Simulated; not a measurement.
**K started in the widest void in zincblende InP, 65 atoms, charge +1**

Wanted: path and barrier of the jump (PBEsol and HSE06).

All numbers are computed with an electronic-structure code (PAW, plane waves).

**1. Starting point**

65 atoms (32 In, 32 P, 1 K); a = 11.756 Å, b = 11.756 Å, c = 11.756 Å, α = 90.00°, β = 90.00°, γ = 90.00°. All atoms were shaken off their sites by about 0.02 Å along each axis; atoms next to an added one may be pushed further to make room. Defect site 1: (0.375, 0.375, 0.375).

The runs, in order: (2) PBEsol relaxation at the single k point (¼, ¼, ¼), on 1 × NVIDIA H100 80GB HBM3 with 4 threads of AMD EPYC 7R13; (3) HSE06 single point at the single k point (¼, ¼, ¼), on 1 × NVIDIA H100 80GB HBM3 with 4 threads of AMD EPYC 7R13; (4) PBEsol band at the single k point (¼, ¼, ¼), on 1 × NVIDIA H100 80GB HBM3 with 4 threads of AMD EPYC 7R13; (5) HSE06 single point at the single k point (¼, ¼, ¼), on 1 × NVIDIA H100 80GB HBM3 with 4 threads of AMD EPYC 7R13.

**2. Relaxation of the positions (PBEsol)**

in.yaml reads:

```yaml
crystal:
  lattice:
    - [11.756020, 0.000000, 0.000000]
    - [0.000000, 11.756020, 0.000000]
    - [0.000000, 0.000000, 11.756020]
  atoms:
    - { symbol: In, position: [0.000777, 0.998919, 0.000038] }
    - { symbol: In, position: [0.000752, 0.000138, 0.499846] }
    - { symbol: In, position: [0.002930, 0.500772, 0.000595] }
    - { symbol: In, position: [0.999981, 0.498773, 0.501209] }
    - { symbol: In, position: [0.497657, 0.000572, 0.000105] }
    - { symbol: In, position: [0.501000, 0.999612, 0.498091] }
    - { symbol: In, position: [0.500461, 0.498279, 0.000014] }
    - { symbol: In, position: [0.500752, 0.497056, 0.495683] }
    - { symbol: In, position: [0.251715, 0.253015, 0.999916] }
    - { symbol: In, position: [0.251816, 0.250690, 0.500578] }
    - { symbol: In, position: [0.253357, 0.749763, 0.001236] }
    - { symbol: In, position: [0.250801, 0.753147, 0.499920] }
    - { symbol: In, position: [0.749582, 0.249396, 0.998935] }
    - { symbol: In, position: [0.752289, 0.251223, 0.502119] }
    - { symbol: In, position: [0.749463, 0.750837, 0.002044] }
    - { symbol: In, position: [0.749546, 0.751683, 0.499148] }
    - { symbol: In, position: [0.245752, 0.000076, 0.250781] }
    - { symbol: In, position: [0.250478, 0.001223, 0.752529] }
    - { symbol: In, position: [0.248240, 0.501204, 0.250391] }
    - { symbol: In, position: [0.249547, 0.502342, 0.750483] }
    - { symbol: In, position: [0.749600, 0.001425, 0.248166] }
    - { symbol: In, position: [0.752160, 0.000331, 0.753207] }
    - { symbol: In, position: [0.748008, 0.502467, 0.251864] }
    - { symbol: In, position: [0.750694, 0.502189, 0.750579] }
    - { symbol: In, position: [0.998906, 0.248983, 0.248073] }
    - { symbol: In, position: [0.998096, 0.251277, 0.752686] }
    - { symbol: In, position: [0.998063, 0.749887, 0.251268] }
    - { symbol: In, position: [0.998880, 0.753098, 0.751170] }
    - { symbol: In, position: [0.500431, 0.247539, 0.250593] }
    - { symbol: In, position: [0.499994, 0.248928, 0.751810] }
    - { symbol: In, position: [0.501505, 0.748740, 0.248890] }
    - { symbol: In, position: [0.498270, 0.747304, 0.749307] }
    - { symbol: P, position: [0.125998, 0.127040, 0.121613] }
    - { symbol: P, position: [0.128013, 0.121396, 0.622873] }
    - { symbol: P, position: [0.122396, 0.625145, 0.122063] }
    - { symbol: P, position: [0.121902, 0.625975, 0.625815] }
    - { symbol: P, position: [0.624491, 0.122057, 0.124628] }
    - { symbol: P, position: [0.623968, 0.120708, 0.623721] }
    - { symbol: P, position: [0.625168, 0.626632, 0.124620] }
    - { symbol: P, position: [0.625697, 0.625920, 0.623444] }
    - { symbol: P, position: [0.375323, 0.372658, 0.123099] }
    - { symbol: P, position: [0.375234, 0.374986, 0.626926] }
    - { symbol: P, position: [0.377771, 0.872295, 0.123753] }
    - { symbol: P, position: [0.376051, 0.875857, 0.624858] }
    - { symbol: P, position: [0.872394, 0.371673, 0.126341] }
    - { symbol: P, position: [0.870621, 0.375951, 0.627194] }
    - { symbol: P, position: [0.873160, 0.874815, 0.128583] }
    - { symbol: P, position: [0.872581, 0.872759, 0.625452] }
    - { symbol: P, position: [0.374447, 0.123246, 0.378463] }
    - { symbol: P, position: [0.375852, 0.124069, 0.877933] }
    - { symbol: P, position: [0.375796, 0.624055, 0.376580] }
    - { symbol: P, position: [0.373294, 0.626391, 0.874222] }
    - { symbol: P, position: [0.875041, 0.123970, 0.375899] }
    - { symbol: P, position: [0.876502, 0.125164, 0.874779] }
    - { symbol: P, position: [0.875696, 0.625754, 0.374524] }
    - { symbol: P, position: [0.876249, 0.623530, 0.875080] }
    - { symbol: P, position: [0.125521, 0.374219, 0.373252] }
    - { symbol: P, position: [0.126153, 0.374429, 0.877388] }
    - { symbol: P, position: [0.126925, 0.874448, 0.376943] }
    - { symbol: P, position: [0.128389, 0.876411, 0.874589] }
    - { symbol: P, position: [0.627394, 0.371540, 0.374965] }
    - { symbol: P, position: [0.625474, 0.374797, 0.873476] }
    - { symbol: P, position: [0.623818, 0.875541, 0.373697] }
    - { symbol: P, position: [0.625899, 0.876665, 0.877102] }
    - { symbol: K, position: [0.373809, 0.373776, 0.374369] }
  symmetry: { detect: false }
kpoints:
  mp_grid: { grid: [1, 1, 1], shift: [0.25, 0.25, 0.25] }
hamiltonian:
  xc: pbesol
total_charge: 1
scf:
  occupations: { method: fermi_dirac, width: 0.01 }
relax:
  f_tol: 0.03
  max_steps: 80
  escape_saddle: false
  adjacent_minimum: "off"
output:
  forces: true
  eigenvalues: true
  populations: true
  charged_corrections: { epsilon: 12.5 }
```

Command:

```bash
> dft run in.yaml --threads 4 --pin off --max-ram 38950MiB --runs-dir r --events-out ev --progress --plain --backend cuda --devices 0, --max-vram 37GiB
```

The program printed:

```text
Pseudopotentials: kind: paw
Functional definition: PBEsol
  exchange = pbesol_x
  correlation = pbesol_c
Crystal: 65 atoms, lattice volume = 1624.729 Å³
Basis set: ecut = 420 eV, 31559 PW (Γ), exchange–correlation on 160×160×160 points (8 copies of the dense FFT grid, shifted against one another)
Bands: 357, of which v1, the nominal top of the filled ones, is band 292 counted from 1 (291 counted from 0)
Symmetry: 1 space group operations
k-points: 1
Non-local potential: In, projectors of the file, l = 0: 2, l = 1: 2, l = 2: 2, l = 3: 2
Non-local potential: P, projectors of the file, l = 0: 2, l = 1: 2, l = 2: 2
Non-local potential: K, projectors of the file, l = 0: 3, l = 1: 2, l = 2: 2
PAW form: soft (Blöchl's): semilocal exchange-correlation on the pseudo side does not see the compensation charge
PAW frozen core: In, regenerated for the run's functional, and the local potential with it (the file was generated under x = pbe(κ = 0.804, μ = 0.2195149727645171), c = pbe(β = 0.06672455060314922))
PAW frozen core: P, regenerated for the run's functional, and the local potential with it (the file was generated under x = pbe(κ = 0.804, μ = 0.2195149727645171), c = pbe(β = 0.06672455060314922))
PAW frozen core: K, regenerated for the run's functional, and the local potential with it (the file was generated under x = pbe(κ = 0.804, μ = 0.2195149727645171), c = pbe(β = 0.06672455060314922))
PAW one-centre angular grid: In, 590 points (default); XC on 64 Gauss nodes
PAW one-centre angular grid: P, 110 points (default); XC on 64 Gauss nodes
PAW one-centre angular grid: K, 110 points (default); XC on 64 Gauss nodes
Initial density: superposition of atomic densities (neutral atoms scaled as one to the charged cell's electrons: chi_scale 0, normalization atom), corrected by the library's trained network
Initial wavefunctions: pseudopotential atomic-orbital guess
Functional: x = pbesol(κ = 0.804, μ = 0.12345679012345678), c = pbesol(β = 0.046)
SCF iter   1: F=—  HF=-202027.898928 eV  |F-HF|=—  |Δ(HF+E_count)|=         —  Δρ=5.76e-3  dr2=1.20e0  ethr=1.77e-3  ⟨swp⟩=8.0  Hψ=1508  notcnv=0  defer=10
preconditioner: auto → Resta (q_TF=auto, 2.301 Å⁻¹)  ε∞=3.8  [insulator: Δε(μ)=1.560 eV  Ē_g=13.291 eV  σ=0.010 eV  W_gap=1.00  n_scr=340 (ndim 8)  ℏωp=22.2 eV  f_vac=0.022  D(μ)=0.00/eV (n_scr^D=0)  ε∞_Penn≈3.8]
SCF iter   2: F=—  HF=-202027.578749 eV  |F-HF|=—  |Δ(HF+E_count)|=   3.20e-1  Δρ=2.28e-3  dr2=1.47e-1  ethr=2.06e-4  ⟨swp⟩=3.0  Hψ=495  notcnv=0  defer=60
SCF iter   3: F=—  HF=-202027.549111 eV  |F-HF|=—  |Δ(HF+E_count)|=   2.96e-2  Δρ=5.97e-4  dr2=7.07e-3  ethr=2.52e-5  ⟨swp⟩=3.0  Hψ=434  notcnv=0  defer=60
SCF iter   4: F=—  HF=-202027.550632 eV  |F-HF|=—  |Δ(HF+E_count)|=   1.52e-3  Δρ=2.23e-4  dr2=1.81e-3  ethr=1.21e-6  ⟨swp⟩=4.0  Hψ=675  notcnv=0  defer=60
SCF iter   5: F=—  HF=-202027.551274 eV  |F-HF|=—  |Δ(HF+E_count)|=   6.43e-4  Δρ=7.03e-5  dr2=2.05e-4  ethr=3.10e-7  ⟨swp⟩=2.0  Hψ=453  notcnv=0  defer=60
SCF iter   6: F=—  HF=-202027.551392 eV  |F-HF|=—  |Δ(HF+E_count)|=   1.17e-4  Δρ=2.79e-5  dr2=1.55e-5  ethr=3.51e-8  ⟨swp⟩=3.0  Hψ=696  notcnv=0  defer=60
SCF iter   7: F=-202027.551399 eV  HF=-202027.551399 eV  |F-HF|=2.36e-7  |Δ(HF+E_count)|=   7.83e-6  Δρ=5.18e-6  dr2=9.12e-7  ethr=2.66e-9  ⟨swp⟩=14.0  Hψ=2127  notcnv=0
SCF 1 converged in 7 iterations: F = -202027.551399 eV  dr2 = 9.12e-7
relax step   1: F+E_penalty+E_count = -202027.55139925 eV  Δ(F+E_penalty+E_count) = +0.000e0 eV  max|allowed force component| = 2.392e0 eV/Å  Δτ_max = 0.0000 Å  (7 SCF iters, dr2 threshold 2.25e-5 eV, accepted)
[... 10 lines left out ...]
relax step   2: F+E_penalty+E_count = -202029.34357956 eV  Δ(F+E_penalty+E_count) = -1.792e0 eV  max|allowed force component| = 5.147e-1 eV/Å  Δτ_max = 0.1949 Å  (5 SCF iters, dr2 threshold 1.00e-4 eV, accepted)
[... 8 lines left out ...]
relax step   3: F+E_penalty+E_count = -202029.78220611 eV  Δ(F+E_penalty+E_count) = -4.386e-1 eV  max|allowed force component| = 1.939e-1 eV/Å  Δτ_max = 0.1875 Å  (6 SCF iters, dr2 threshold 1.66e-5 eV, accepted)
[... 7 lines left out ...]
relax step   4: F+E_penalty+E_count = -202029.79630330 eV  Δ(F+E_penalty+E_count) = -1.410e-2 eV  max|allowed force component| = 3.647e-2 eV/Å  Δτ_max = 0.0239 Å  (5 SCF iters, dr2 threshold 2.35e-6 eV, accepted)
[... 8 lines left out ...]
relax step   5: F+E_penalty+E_count = -202029.79716250 eV  Δ(F+E_penalty+E_count) = -8.592e-4 eV  max|allowed force component| = 2.233e-2 eV/Å  Δτ_max = 0.0103 Å  (6 SCF iters, accepted)
SCF converged after 6 iterations
Free energy (F): -202029.797162 eV
Harris-Foulkes:  -202029.797163 eV  (|F-HF|=7.97e-9)
Internal energy: -202029.797162 eV  (E = F + TS)
E sigma→0 (E₀):  -202029.797162 eV
Fermi energy:    7.563273 eV
--- Per-component energies (eV) ---
  E_band       = -1766.589155
  E_kinetic    = 10283.669121
  E_local      = -45212.198237  (includes V_loc(G=0)·N_el)
  E_nonlocal   = 12900.631828
  E_hartree    = 17774.191466
  E_xc         = -8900.412898
  E_vxc        = -5283.074338  (∫ρ·V_xc dr)
  E_paw        = -149209.132412  (= ΣΔE_a)
  E_vpaw       = -10004.002219  (= ΣTr[D̂ρ^β])
  E_aug_tail   = 0.000921  (compensation charges beyond the density's cutoff)
  E_ewald      = -39675.678791
  E_core_change = 9.131839  (= ΣΔE_core)
  E_smearing   = -0.000000  (= −TS)
  E_closure    = -0.000000  (closes the sum)
  E_deformation_potential = 13.195133  (in the stress; not in F)
  Σ components = -202029.797162   (vs F -202029.797162, Δ=0.00e0)
--- Forces (eV/Å), atoms counted from 1 ---
  atom   1  In     0.00612543     0.00354739     0.00377720
  atom   2  In     0.00354466     0.00148803    -0.00277509
  atom   3  In     0.00684294     0.00081182    -0.00196538
  atom   4  In     0.00529897    -0.00359994    -0.01071134
  atom   5  In    -0.00019006     0.00671805     0.00125695
  atom   6  In    -0.00231640     0.00676934    -0.00751190
  atom   7  In     0.00219644     0.00337703    -0.00898005
  atom   8  In     0.00068411     0.01143755     0.00174166
  atom   9  In     0.00438166     0.00287714    -0.00045667
  atom  10  In     0.00492723     0.00914402    -0.01191740
  atom  11  In     0.00450524     0.00733265    -0.00388284
  atom  12  In     0.00453437    -0.00303640    -0.00370878
  atom  13  In     0.00576018     0.00361756    -0.00438662
  atom  14  In    -0.00963367     0.00658376    -0.00516859
  atom  15  In     0.00108916    -0.00131626    -0.00253669
  atom  16  In    -0.00032366    -0.00041217    -0.00549402
  atom  17  In     0.00716798     0.00727200    -0.00185726
  atom  18  In     0.00123722     0.00161417    -0.00214989
  atom  19  In     0.01019768     0.01296128    -0.01127921
  atom  20  In    -0.00182702    -0.00402826    -0.00107082
  atom  21  In     0.00176766     0.00707681    -0.00252550
  atom  22  In    -0.00314842     0.00141164    -0.00636267
  atom  23  In    -0.00326908     0.00559238    -0.00097974
  atom  24  In    -0.00153525     0.00096015    -0.00743637
  atom  25  In     0.00743658     0.00453944    -0.00260091
  atom  26  In     0.00144836     0.00139954    -0.00526119
  atom  27  In     0.01031469     0.00021694    -0.00377967
  atom  28  In     0.00234128    -0.00495382    -0.00515815
  atom  29  In     0.00695247     0.01583369    -0.01048471
  atom  30  In    -0.00479489    -0.00059453    -0.00389180
  atom  31  In     0.00436050     0.00245069     0.00012226
  atom  32  In    -0.00015094     0.00368704    -0.00267043
  atom  33  P     -0.01105407    -0.00735700    -0.00301192
  atom  34  P      0.00158645     0.00362225    -0.00258558
  atom  35  P     -0.01577491    -0.00470640     0.00761027
  atom  36  P     -0.00325918     0.00692333     0.00734288
  atom  37  P     -0.00480589    -0.01360206     0.00456394
  atom  38  P      0.00697946    -0.00552824     0.00700952
  atom  39  P      0.00501638     0.00186539    -0.00250961
  atom  40  P      0.00223032    -0.00770205     0.00626409
  atom  41  P     -0.00132731    -0.00895278     0.00811151
  atom  42  P     -0.00043796    -0.00213958     0.01218557
  atom  43  P     -0.00380397    -0.00529154    -0.00018674
  atom  44  P      0.00022584    -0.00524607     0.00422237
  atom  45  P     -0.00361314    -0.00363132     0.00096196
  atom  46  P     -0.00059168     0.00004879     0.00686481
  atom  47  P     -0.00429581     0.00064346     0.00091152
  atom  48  P      0.00000853     0.00180508     0.00228612
  atom  49  P     -0.01206540    -0.01512407     0.01806772
  atom  50  P      0.00152647    -0.00145148     0.00136812
  atom  51  P     -0.01002033    -0.00905604     0.00293703
  atom  52  P      0.00132442    -0.00000908     0.00436472
  atom  53  P     -0.00187781    -0.00618903     0.00016343
  atom  54  P     -0.00088828     0.00099925     0.00059524
  atom  55  P     -0.00343975    -0.00074951     0.00512466
  atom  56  P      0.00213977     0.00212599     0.00540615
  atom  57  P     -0.00922312    -0.01475719     0.02232656
  atom  58  P     -0.00231857     0.00299910     0.00326929
  atom  59  P     -0.00832759    -0.00154635     0.00151869
  atom  60  P     -0.00038040     0.00180242    -0.00000286
  atom  61  P     -0.00032185    -0.01926109    -0.00255396
  atom  62  P      0.00126595    -0.00010700     0.00736060
  atom  63  P     -0.00100914    -0.00580463     0.00250888
  atom  64  P      0.00009375     0.00415788     0.00473692
  atom  65  K      0.00050891     0.00044278    -0.00711619
  max |Σ_I F_I| component: 1.01e-5 eV/Å
--- Charged-cell corrections in eV (Makov–Payne, q = +1.000 e, ε = 12.500) ---
  F (periodic)     = -202029.797162  (uncorrected; the corrections below are reported, never added to it)
  E_corr1          = +0.139013  (monopole, q²α_M/2εL)
  F Makov-Payne    = -202029.658149  (F + E_corr1; no measured alignment; for a localised charge, not one spread in a band: unchecked)
--- Band table (eV) ---
  k-point 0: bands = [... 280 lower levels ..., "5.9788", "6.0067", "6.0260", "6.0435", "6.0441", "6.0875", "6.0896", "6.3193", "6.3199", "6.3603", "6.7615", "6.7638", "8.3569", "8.4664", "8.8334", "8.8335", "8.9257", "9.0386", "9.1011", "9.1016", "9.1500", "9.2664", "9.2668", "9.3218", ... 53 higher levels ...]
--- Relaxed structure (5 steps of the walk, 5 accepted, 0 SCFs on fresh bases) ---
  F+E_penalty+E_count = -202029.79716250 eV   max|allowed force component| = 2.233e-2 eV/Å
  atoms:
    - { symbol: In, position: [0.0008260108447983202, 1.0006417851845317, 0.0009907740842555535] }
    - { symbol: In, position: [-0.0033256809245630578, -0.003562993448644567, 0.4976412614789008] }
[... 5 atoms left out ...]
    - { symbol: In, position: [0.5155856654184273, 0.5151413457943723, 0.5156547928937796] }
[... 1 atom left out ...]
    - { symbol: In, position: [0.23543940112893505, 0.23522953617809467, 0.5155452524656435] }
[... 8 atoms left out ...]
    - { symbol: In, position: [0.2354740969114453, 0.5149583539219103, 0.23601687984090453] }
[... 9 atoms left out ...]
    - { symbol: In, position: [0.515193067901763, 0.2352183561931322, 0.23600829069545495] }
[... 11 atoms left out ...]
    - { symbol: P, position: [0.3750575831676476, 0.3749143019036445, 0.12380355327045268] }
[... 7 atoms left out ...]
    - { symbol: P, position: [0.37511887779427133, 0.12335717978669498, 0.3751239520028496] }
[... 1 atom left out ...]
    - { symbol: P, position: [0.3750508848982725, 0.6264469509059342, 0.3751605961575397] }
[... 5 atoms left out ...]
    - { symbol: P, position: [0.12348558923615215, 0.3749776700686666, 0.37510599660595717] }
[... 7 atoms left out ...]
    - { symbol: K, position: [0.3753624024687044, 0.3751631788053964, 0.37573746589266677] }
--- Löwdin populations: 65 sites ---
  site symbol       q [e]
     0     In     12.7135
     1     In     12.7155
     2     In     12.7154
     3     In     12.7195
     4     In     12.7155
     5     In     12.7194
     6     In     12.7194
     7     In     12.7636
     8     In     12.7180
     9     In     12.7607
    10     In     12.7170
    11     In     12.7189
    12     In     12.7170
    13     In     12.7189
    14     In     12.7133
    15     In     12.7158
    16     In     12.7179
    17     In     12.7171
    18     In     12.7617
    19     In     12.7188
    20     In     12.7170
    21     In     12.7133
    22     In     12.7188
    23     In     12.7157
    24     In     12.7179
    25     In     12.7170
    26     In     12.7169
    27     In     12.7132
    28     In     12.7614
    29     In     12.7189
    30     In     12.7189
    31     In     12.7157
    32      P      5.2170
    33      P      5.2057
    34      P      5.2059
    35      P      5.2171
    36      P      5.2059
    37      P      5.2171
    38      P      5.2171
    39      P      5.2039
    40      P      5.2763
    41      P      5.2783
    42      P      5.2154
    43      P      5.2154
    44      P      5.2154
    45      P      5.2154
    46      P      5.2155
    47      P      5.2147
    48      P      5.2762
    49      P      5.2155
    50      P      5.2779
    51      P      5.2154
    52      P      5.2154
    53      P      5.2156
    54      P      5.2154
    55      P      5.2147
    56      P      5.2762
    57      P      5.2155
    58      P      5.2154
    59      P      5.2156
    60      P      5.2777
    61      P      5.2154
    62      P      5.2154
    63      P      5.2147
    64      K      8.1615
  spilling = 0.002550 (of n_electrons = 584.000000)
```

It took 10 s on 1 × NVIDIA H100 80GB HBM3 with 4 threads of AMD EPYC 7R13, shared host; peak host memory 1.5 GiB.

The walk:

```
accepted step  energy change (eV)  largest force component (eV/Å)  SCF cycles
            1               0.000                           2.392           7
            2              -1.792                           0.515           5
            3              -2.231                           0.194           6
            4              -2.245                           0.036           5
            5              -2.246                           0.022           6
```

Largest shifts, less the median shift:

```csv
atom,shift (Å),dx,dy,dz
In8,0.362,0.178,0.213,0.233
In10,0.314,-0.189,-0.181,0.174
In29,0.287,0.177,-0.144,-0.173
In19,0.277,-0.146,0.162,-0.171
P34,0.224,-0.156,-0.084,0.138
P40,0.224,0.124,0.117,0.145
P37,0.191,0.121,-0.087,-0.118
P35,0.163,-0.085,0.108,-0.088
```

Distances from the placed atom K65:

```csv
atom,before (Å),after (Å),own shift (Å)
In19,2.559,2.847,0.278
In29,2.556,2.847,0.284
In10,2.520,2.848,0.318
In8,2.522,2.851,0.362
P42,2.969,2.950,0.006
P51,2.942,2.954,0.034
P61,2.981,2.954,0.040
P49,2.946,2.960,0.040
```

Top filled level 6.764 eV, lowest empty level 8.357 eV: 1.59 eV apart at the single k point (¼, ¼, ¼). This point lies off Γ, so the spacing can exceed the gap by much.

(Continued in part 2 of 4.)
